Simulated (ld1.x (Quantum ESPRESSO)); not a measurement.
# Cm: generating and testing a PAW potential, part 2 of 2

Task: generate the file, and judge it by its errors in other configurations, its logarithmic derivatives, its ghosts and its cutoff.

ld1.x (Quantum ESPRESSO) 7.5; PBEsol, scalar-relativistic. The steps go on from the part before.

### 3 Testing the new file in other configurations

Input file Cm.test.in:

```
 &input
   title='Cm', zed=96., rel=1, dft='PBESOL', iswitch=2,
   config='[Rn] 5f7 6d1 7s2 7p0'
 /
 &test
   file_pseudo='Cm.UPF', nconf=8,
   configts(1)='5f7 6s2 6p6 6d1 7s2 7p0',
   configts(2)='5f7 6s2 6p6 6d1 7s1 7p0',
   configts(3)='5f7 6s2 6p6 6d1 7s0 7p0',
   configts(4)='5f7 6s2 6p6 6d0 7s0 7p0',
   configts(5)='5f6 6s2 6p6 6d2 7s2 7p0',
   configts(6)='5f7 6s2 6p6 6d1.5 7s1.5 7p0',
   configts(7)='5f7 6s2 6p6 6d0 7s2 7p0',
   configts(8)='5f7 6s2 6p6 6d1 7s1 7p1'
 /
```

Launch:

```bash
$ ld1.x < Cm.test.in > Cm.test.out
```

Cm.test.out, the pseudopotential blocks:

```text
     ---------------------- Testing the pseudopotential ----------------------

     Cm
     scalar relativistic calculation

     atomic number is 96.00   valence charge is 18.00
     dft =SLA  PW   PSX  PSC   lsd =0 sic =0 latt =0  beta=0.20 tr2=1.0E-14
     mesh =1295 r(mesh) = 100.54967 xmin = -7.00 dx = 0.01250

     n l     nl             e AE (Ry)        e PS (Ry)    De AE-PS (Ry)
     4 3     5F   1( 7.00)       -0.50037       -0.50033       -0.00004
     1 0     6S   1( 2.00)       -4.12400       -4.12395       -0.00006
     2 1     6P   1( 6.00)       -1.90919       -1.90916       -0.00003
     3 2     6D   1( 1.00)       -0.14932       -0.14931       -0.00001
     2 0     7S   1( 2.00)       -0.33498       -0.33497       -0.00001
     3 1     7P   1( 0.00)       -0.07955       -0.07955       -0.00000

     eps = 7.9E-15  iter =  8

     Etot =  -62436.475993 Ry,  -31218.237997 Ha, -849491.532047 eV
     Etotps = -1166.447985 Ry,    -583.223993 Ha,  -15870.333335 eV

     Ekin =     392.267670 Ry,     196.133835 Ha,    5337.073534 eV
     Encl =    -727.130973 Ry,    -363.565487 Ha,   -9893.120882 eV
     Ehrt =     173.720331 Ry,      86.860165 Ha,    2363.585508 eV
     Ecxc =   -1005.305012 Ry,    -502.652506 Ha,  -13677.871494 eV
     (Ecc =    -102.641650 Ry,     -51.320825 Ha,   -1396.510796 eV)

     ---------------------- End of pseudopotential test ----------------------

     ---------------------- Testing the pseudopotential ----------------------

     Cm
     scalar relativistic calculation

     atomic number is 96.00   valence charge is 18.00
     dft =SLA  PW   PSX  PSC   lsd =0 sic =0 latt =0  beta=0.20 tr2=1.0E-14
     mesh =1295 r(mesh) = 100.54967 xmin = -7.00 dx = 0.01250

     n l     nl             e AE (Ry)        e PS (Ry)    De AE-PS (Ry)
     4 3     5F   1( 7.00)       -0.97332       -0.97312       -0.00020
     1 0     6S   1( 2.00)       -4.59854       -4.59829       -0.00025
     2 1     6P   1( 6.00)       -2.38313       -2.38293       -0.00020
     3 2     6D   1( 1.00)       -0.57819       -0.57809       -0.00010
     2 0     7S   1( 1.00)       -0.72878       -0.72869       -0.00009
     3 1     7P   1( 0.00)       -0.39938       -0.39935       -0.00004

     eps = 7.4E-15  iter = 13

     Etot =  -62435.948403 Ry,  -31217.974202 Ha, -849484.353818 eV
     Etotps = -1165.920135 Ry,    -582.960067 Ha,  -15863.151560 eV
     dEtot_ae =       0.527590 Ry
     dEtot_ps =       0.527851 Ry,   Delta E=      -0.000261 Ry

     Ekin =     391.610731 Ry,     195.805365 Ha,    5328.135425 eV
     Encl =    -718.039967 Ry,    -359.019983 Ha,   -9769.431441 eV
     Ehrt =     165.502583 Ry,      82.751291 Ha,    2251.777354 eV
     Ecxc =   -1004.993481 Ry,    -502.496741 Ha,  -13673.632898 eV
     (Ecc =    -102.641650 Ry,     -51.320825 Ha,   -1396.510796 eV)

     ---------------------- End of pseudopotential test ----------------------

     ---------------------- Testing the pseudopotential ----------------------

     Cm
     scalar relativistic calculation

     atomic number is 96.00   valence charge is 18.00
     dft =SLA  PW   PSX  PSC   lsd =0 sic =0 latt =0  beta=0.20 tr2=1.0E-14
     mesh =1295 r(mesh) = 100.54967 xmin = -7.00 dx = 0.01250

     n l     nl             e AE (Ry)        e PS (Ry)    De AE-PS (Ry)
     4 3     5F   1( 7.00)       -1.51942       -1.51899       -0.00043
     1 0     6S   1( 2.00)       -5.14766       -5.14720       -0.00046
     2 1     6P   1( 6.00)       -2.92835       -2.92798       -0.00037
     3 2     6D   1( 1.00)       -1.06583       -1.06574       -0.00010
     2 0     7S   1( 0.00)       -1.16038       -1.16020       -0.00018
     3 1     7P   1( 0.00)       -0.76060       -0.76055       -0.00006

     eps = 5.3E-15  iter = 13

     Etot =  -62435.007172 Ry,  -31217.503586 Ha, -849471.547716 eV
     Etotps = -1164.978528 Ry,    -582.489264 Ha,  -15850.340348 eV
     dEtot_ae =       1.468821 Ry
     dEtot_ps =       1.469457 Ry,   Delta E=      -0.000636 Ry

     Ekin =     390.476108 Ry,     195.238054 Ha,    5312.698094 eV
     Encl =    -707.297249 Ry,    -353.648624 Ha,   -9623.269312 eV
     Ehrt =     156.503685 Ry,      78.251842 Ha,    2129.341107 eV
     Ecxc =   -1004.661072 Ry,    -502.330536 Ha,  -13669.110238 eV
     (Ecc =    -102.641650 Ry,     -51.320825 Ha,   -1396.510796 eV)

     ---------------------- End of pseudopotential test ----------------------

     ---------------------- Testing the pseudopotential ----------------------

     Cm
     scalar relativistic calculation

     atomic number is 96.00   valence charge is 18.00
     dft =SLA  PW   PSX  PSC   lsd =0 sic =0 latt =0  beta=0.20 tr2=1.0E-14
     mesh =1295 r(mesh) = 100.54967 xmin = -7.00 dx = 0.01250

     n l     nl             e AE (Ry)        e PS (Ry)    De AE-PS (Ry)
     4 3     5F   1( 7.00)       -2.25877       -2.25790       -0.00086
     1 0     6S   1( 2.00)       -5.89396       -5.89290       -0.00106
     2 1     6P   1( 6.00)       -3.65394       -3.65357       -0.00037
     3 2     6D   1( 0.00)       -1.69603       -1.69624        0.00021
     2 0     7S   1( 0.00)       -1.69916       -1.69932        0.00016
     3 1     7P   1( 0.00)       -1.20874       -1.20930        0.00056

     eps = 3.4E-15  iter = 10

     Etot =  -62433.632361 Ry,  -31216.816181 Ha, -849452.842458 eV
     Etotps = -1163.603088 Ry,    -581.801544 Ha,  -15831.626529 eV
     dEtot_ae =       2.843632 Ry
     dEtot_ps =       2.844898 Ry,   Delta E=      -0.001265 Ry

     Ekin =     389.559343 Ry,     194.779671 Ha,    5300.224870 eV
     Encl =    -694.042400 Ry,    -347.021200 Ha,   -9442.927903 eV
     Ehrt =     144.978037 Ry,      72.489018 Ha,    1972.526677 eV
     Ecxc =   -1004.098068 Ry,    -502.049034 Ha,  -13661.450175 eV
     (Ecc =    -102.641650 Ry,     -51.320825 Ha,   -1396.510796 eV)

     ---------------------- End of pseudopotential test ----------------------

     ---------------------- Testing the pseudopotential ----------------------

     Cm
     scalar relativistic calculation

     atomic number is 96.00   valence charge is 18.00
     dft =SLA  PW   PSX  PSC   lsd =0 sic =0 latt =0  beta=0.20 tr2=1.0E-14
     mesh =1295 r(mesh) = 100.54967 xmin = -7.00 dx = 0.01250

     n l     nl             e AE (Ry)        e PS (Ry)    De AE-PS (Ry)
     4 3     5F   1( 6.00)       -0.77912       -0.77539       -0.00373
     1 0     6S   1( 2.00)       -4.36384       -4.36186       -0.00198
     2 1     6P   1( 6.00)       -2.08618       -2.08443       -0.00175
     3 2     6D   1( 2.00)       -0.21329       -0.21283       -0.00046
     2 0     7S   1( 2.00)       -0.36603       -0.36596       -0.00007
     3 1     7P   1( 0.00)       -0.08509       -0.08503       -0.00006

     eps = 5.9E-15  iter = 18

     Etot =  -62436.014449 Ry,  -31218.007225 Ha, -849485.252418 eV
     Etotps = -1165.991926 Ry,    -582.995963 Ha,  -15864.128326 eV
     dEtot_ae =       0.461544 Ry
     dEtot_ps =       0.456060 Ry,   Delta E=       0.005484 Ry

     Ekin =     389.785164 Ry,     194.892582 Ha,    5303.297319 eV
     Encl =    -721.326308 Ry,    -360.663154 Ha,   -9814.144391 eV
     Ehrt =     170.203904 Ry,      85.101952 Ha,    2315.742081 eV
     Ecxc =   -1004.654685 Ry,    -502.327342 Ha,  -13669.023335 eV
     (Ecc =    -102.641650 Ry,     -51.320825 Ha,   -1396.510796 eV)

     ---------------------- End of pseudopotential test ----------------------

     ---------------------- Testing the pseudopotential ----------------------

     Cm
     scalar relativistic calculation

     atomic number is 96.00   valence charge is 18.00
     dft =SLA  PW   PSX  PSC   lsd =0 sic =0 latt =0  beta=0.20 tr2=1.0E-14
     mesh =1295 r(mesh) = 100.54967 xmin = -7.00 dx = 0.01250

     n l     nl             e AE (Ry)        e PS (Ry)    De AE-PS (Ry)
     4 3     5F   1( 7.00)       -0.47094       -0.47108        0.00014
     1 0     6S   1( 2.00)       -4.09296       -4.09300        0.00004
     2 1     6P   1( 6.00)       -1.88098       -1.88098        0.00000
     3 2     6D   1( 1.50)       -0.13413       -0.13413        0.00000
     2 0     7S   1( 1.50)       -0.32448       -0.32449        0.00001
     3 1     7P   1( 0.00)       -0.07671       -0.07671        0.00001

     eps = 4.2E-15  iter = 11

     Etot =  -62436.382063 Ry,  -31218.191032 Ha, -849490.254063 eV
     Etotps = -1166.353945 Ry,    -583.176973 Ha,  -15869.053852 eV
     dEtot_ae =       0.093930 Ry
     dEtot_ps =       0.094040 Ry,   Delta E=      -0.000110 Ry

     Ekin =     391.927562 Ry,     195.963781 Ha,    5332.446130 eV
     Encl =    -727.152293 Ry,    -363.576147 Ha,   -9893.410958 eV
     Ehrt =     174.210807 Ry,      87.105404 Ha,    2370.258780 eV
     Ecxc =   -1005.340021 Ry,    -502.670010 Ha,  -13678.347805 eV
     (Ecc =    -102.641650 Ry,     -51.320825 Ha,   -1396.510796 eV)

     ---------------------- End of pseudopotential test ----------------------

     ---------------------- Testing the pseudopotential ----------------------

     Cm
     scalar relativistic calculation

     atomic number is 96.00   valence charge is 18.00
     dft =SLA  PW   PSX  PSC   lsd =0 sic =0 latt =0  beta=0.20 tr2=1.0E-14
     mesh =1295 r(mesh) = 100.54967 xmin = -7.00 dx = 0.01250

     n l     nl             e AE (Ry)        e PS (Ry)    De AE-PS (Ry)
     4 3     5F   1( 7.00)       -1.07381       -1.07327       -0.00054
     1 0     6S   1( 2.00)       -4.70284       -4.70223       -0.00062
     2 1     6P   1( 6.00)       -2.47852       -2.47829       -0.00022
     3 2     6D   1( 0.00)       -0.64210       -0.64205       -0.00005
     2 0     7S   1( 2.00)       -0.77627       -0.77621       -0.00006
     3 1     7P   1( 0.00)       -0.42923       -0.42924        0.00001

     eps = 6.4E-15  iter = 12

     Etot =  -62436.090786 Ry,  -31218.045393 Ha, -849486.291037 eV
     Etotps = -1166.062747 Ry,    -583.031373 Ha,  -15865.091894 eV
     dEtot_ae =       0.385207 Ry
     dEtot_ps =       0.385239 Ry,   Delta E=      -0.000032 Ry

     Ekin =     392.385066 Ry,     196.192533 Ha,    5338.670798 eV
     Encl =    -717.444597 Ry,    -358.722298 Ha,   -9761.331014 eV
     Ehrt =     163.860995 Ry,      81.930497 Ha,    2229.442412 eV
     Ecxc =   -1004.864211 Ry,    -502.432106 Ha,  -13671.874090 eV
     (Ecc =    -102.641650 Ry,     -51.320825 Ha,   -1396.510796 eV)

     ---------------------- End of pseudopotential test ----------------------

     ---------------------- Testing the pseudopotential ----------------------

     Cm
     scalar relativistic calculation

     atomic number is 96.00   valence charge is 18.00
     dft =SLA  PW   PSX  PSC   lsd =0 sic =0 latt =0  beta=0.20 tr2=1.0E-14
     mesh =1295 r(mesh) = 100.54967 xmin = -7.00 dx = 0.01250

     n l     nl             e AE (Ry)        e PS (Ry)    De AE-PS (Ry)
     4 3     5F   1( 7.00)       -0.61660       -0.61649       -0.00011
     1 0     6S   1( 2.00)       -4.24207       -4.24188       -0.00019
     2 1     6P   1( 6.00)       -2.02596       -2.02584       -0.00012
     3 2     6D   1( 1.00)       -0.23727       -0.23721       -0.00006
     2 0     7S   1( 1.00)       -0.40594       -0.40589       -0.00005
     3 1     7P   1( 1.00)       -0.13333       -0.13332       -0.00001

     eps = 1.1E-15  iter = 16

     Etot =  -62436.211982 Ry,  -31218.105991 Ha, -849487.939992 eV
     Etotps = -1166.183869 Ry,    -583.091935 Ha,  -15866.739847 eV
     dEtot_ae =       0.264011 Ry
     dEtot_ps =       0.264116 Ry,   Delta E=      -0.000105 Ry

     Ekin =     391.879591 Ry,     195.939796 Ha,    5331.793460 eV
     Encl =    -724.582103 Ry,    -362.291051 Ha,   -9858.441733 eV
     Ehrt =     171.712263 Ry,      85.856132 Ha,    2336.264360 eV
     Ecxc =   -1005.193621 Ry,    -502.596810 Ha,  -13676.355935 eV
     (Ecc =    -102.641650 Ry,     -51.320825 Ha,   -1396.510796 eV)

     ---------------------- End of pseudopotential test ----------------------
```

Excitation and ionisation energies from 5f7 6s2 6p6 6d1 7s2 7p0, with the error of the potential.

```tsv
valence configuration	charge	ΔE all-electron (eV)	error AE − PS (meV)
5f7 6s2 6p6 6d1 7s1 7p0	+1	7.178	-3.6
5f7 6s2 6p6 6d1 7s0 7p0	+2	19.984	-8.7
5f7 6s2 6p6 6d0 7s0 7p0	+3	38.690	-17
5f6 6s2 6p6 6d2 7s2 7p0	0	6.280	+75
5f7 6s2 6p6 6d1.5 7s1.5 7p0	0	1.278	-1.5
5f7 6s2 6p6 6d0 7s2 7p0	+1	5.241	-0.4
5f7 6s2 6p6 6d1 7s1 7p1	0	3.592	-1.4
```

### 4 Does it scatter like the atom?

Taken from the files of the generation run. The phase is arctan(r·u′/u) with u = r·R, unwrapped, with energies in Ry. A pole is an energy at which the radial function vanishes at the test radius. The pseudo phase is shifted by a multiple of π to meet the all-electron one at the reference energy. Levels narrower than the energy grid can be missing from the poles. Left out: p, where the overlap operator is not positive , so their phases aren't trusted. The last column is the largest difference on the grid between −1 and +1 Ry.

| channel | radius (bohr) | reference (Ry) | poles AE | poles PS | window around the reference with phases within 0.05 rad (Ry) | largest difference near zero (rad) |
| --- | --- | --- | --- | --- | --- | --- |
| s | 3.64 | -0.33 | -4.13, 0.73 | -4.13, 0.73, 3.56 | below 2.3 | 0.001 |
| d | 3.64 | -0.15 | 0.27, 3.88 | 0.26, 3.69 | below 4.2 | 0.004 |
| f | 3.64 | -0.50 | -0.48, 2.44 | -0.48, 2.44 | the whole range | 0.000 |

Phases (rad) along the scan:

```
E (Ry)    d AE    d PS    s AE     s PS
 -6.00   1.457   1.457   1.452    1.452
 -5.48   1.452   1.452   1.446    1.446
 -4.96   1.446   1.446   1.438    1.438
 -4.44   1.438   1.438   1.427    1.427
 -3.92   1.429   1.429  -1.718   -1.718
 -3.40   1.419   1.418  -1.735   -1.735
 -2.88   1.404   1.404  -1.755   -1.755
 -2.36   1.385   1.385  -1.782   -1.782
 -1.84   1.357   1.356  -1.825   -1.825
 -1.32   1.309   1.308  -1.911   -1.911
 -0.80   1.194   1.192  -2.175   -2.175
 -0.28   0.196   0.194  -3.817   -3.817
  0.24  -1.556  -1.558  -4.561   -4.561
  0.76  -1.761  -1.765  -4.718   -4.719
  1.28  -2.011  -2.020  -4.808   -4.810
  1.80  -3.225  -3.242  -4.904   -4.912
  2.32  -4.363  -4.363  -5.093   -5.146
  2.84  -4.573  -4.576  -6.012   -6.792
  3.36  -4.659  -4.669  -7.414   -7.713
  3.88  -4.713  -4.739  -7.666   -9.112
  4.40  -4.757  -4.844  -7.756  -10.814
  4.92  -4.806  -6.361  -7.806  -10.912
```

### 5 Plane-wave convergence, by spherical Bessel functions

This step uses the generator's waves and projectors in a separate script. Basis: spherical Bessel functions vanishing at 20 bohr, q² up to the cutoff; potential fixed at the reference.

No cutoffs are read. The overlap operator is not positive in p (lowest eigenvalue -0.028), so the test is not defined there. The ghost test is not conclusive.

### 6 Outcome

What follows sums up all 2 parts.

| quantity | value |
| --- | --- |
| cutoffs | not determined |
| bound ghosts | not determined |
| largest test error (AE − PS) | +75 meV, for 5f6 6s2 6p6 6d2 7s2 7p0 |
| largest phase difference near zero energy, channels read | 0.004 rad |
| lowest eigenvalue of the overlap (Bessel basis) | -0.028 (p) |
| density cutoff estimated by the generator | 576 Ry |

What this shows: The overlap operator is not positive definite in p, so a plane-wave run would break down once the basis is large enough. The worst unpolarised test, 5f6 6s2 6p6 6d2 7s2 7p0, is off by 75 meV on 6.3 eV; by total energies transferability rates as fair. No cutoffs are read. Ghosts could not be judged. Near zero energy the phases of the channels with partial waves that could be evaluated agree within 0.004 rad.

Timing: the run behind this took 3.5 s of wall time on one thread of Arm Neoverse V1. The machine was shared, so the time is rough.
